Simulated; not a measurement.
This script for a polarisability from point charges of CH₆FGeN, SMILES C[NH][GeH2][F] with the program, Python API holds a mistake.

`ch6fgen.py`
```python
"""Response of CH6FGeN to a pair of distant point charges."""

import dft as az
from ase import Atoms
import numpy as np

atoms = Atoms(["C", "N", "Ge", "F", "H", "H", "H", "H", "H", "H"], positions=[
    [0.0981, 1.071, -0.7801],
    [-0.2621, -0.3133, -0.7996],
    [0.1471, -1.0293, 0.8577],
    [-0.142, -2.7307, 0.8882],
    [-0.2205, 1.5475, -1.7924],
    [-0.5262, 1.6583, -0.0001],
    [1.1651, 1.275, -0.6302],
    [-1.2546, -0.3953, -0.9163],
    [1.7012, -0.8329, 1.174],
    [-0.623, -0.3015, 2.0018],
])
geometry = az.Crystal.molecule_from_ase(atoms)

job = geometry
job = job.basis(gaussian="def2-SVPD")
job = job.functional("pbe0")
job = job.forces()
# charges +q and -q at -R and +R make a nearly even field 2 k q / R^2 at the centre
centre = np.mean([site.position_ang for site in geometry.cartesian_sites], axis=0)
field = 2 * 14.399645 * 2.0 / 30.0 ** 2


def dipole(axis, sign):
    arm = 30.0 * np.eye(3)[axis]
    pair = [{"charge": sign * 2.0, "position_ang": (centre - arm).tolist()}, {"charge": -sign * 2.0, "position_ang": (centre + arm).tolist()}]
    deck = job.input().set(az.key.basis.gaussian.point_charges, pair)
    return np.array(az.Session.from_dict(deck).plan().execute().report["charge_distribution"]["dipole_moment_e_ang"])


print(f"field {field:.4f} V/A")
alpha = np.array([(dipole(axis, 1) - dipole(axis, -1)) / (2 * field) * 14.399645 for axis in range(3)])
print("polarisability tensor (A^3)")
print(np.array2string(alpha, precision=3, suppress_small=True))
print(f"mean {np.trace(alpha) / 3:.3f} A^3 = {np.trace(alpha) / 3 / 0.14818471:.2f} bohr^3")
```

Running `python ch6fgen.py` prints:
```text
Traceback (most recent call last):
  File "ch6fgen.py", line 22, in <module>
    job = job.basis(gaussian="def2-SVPD")
          ^^^^^^^^^
AttributeError: 'Crystal' object has no attribute 'basis'
```

Why does it end like this?

The fault: settings are called on the crystal, without .calculation(). The correction:

```diff
--- before
+++ after
@@ -20,3 +20,3 @@
 
-job = geometry
+job = geometry.calculation()
 job = job.basis(gaussian="def2-SVPD")
```

The mended script runs so:

```console
$ python ch6fgen.py
field 0.0640 V/A
polarisability tensor (A^3)
[[ 7.191 -0.125  0.115]
 [-0.124  8.205 -0.791]
 [ 0.107 -0.788  8.135]]
mean 7.844 A^3 = 52.93 bohr^3
```

The geometry is a force-field or estimated start, not a minimum of this method, and the basis set is short of its limit. The field of two point charges is only nearly even. The whole script took 43 s on 1 thread of Arm Neoverse V2 (shared host), peak memory 0.45 GiB.

(Lines on the test bed's own set-up are left out of the output.)
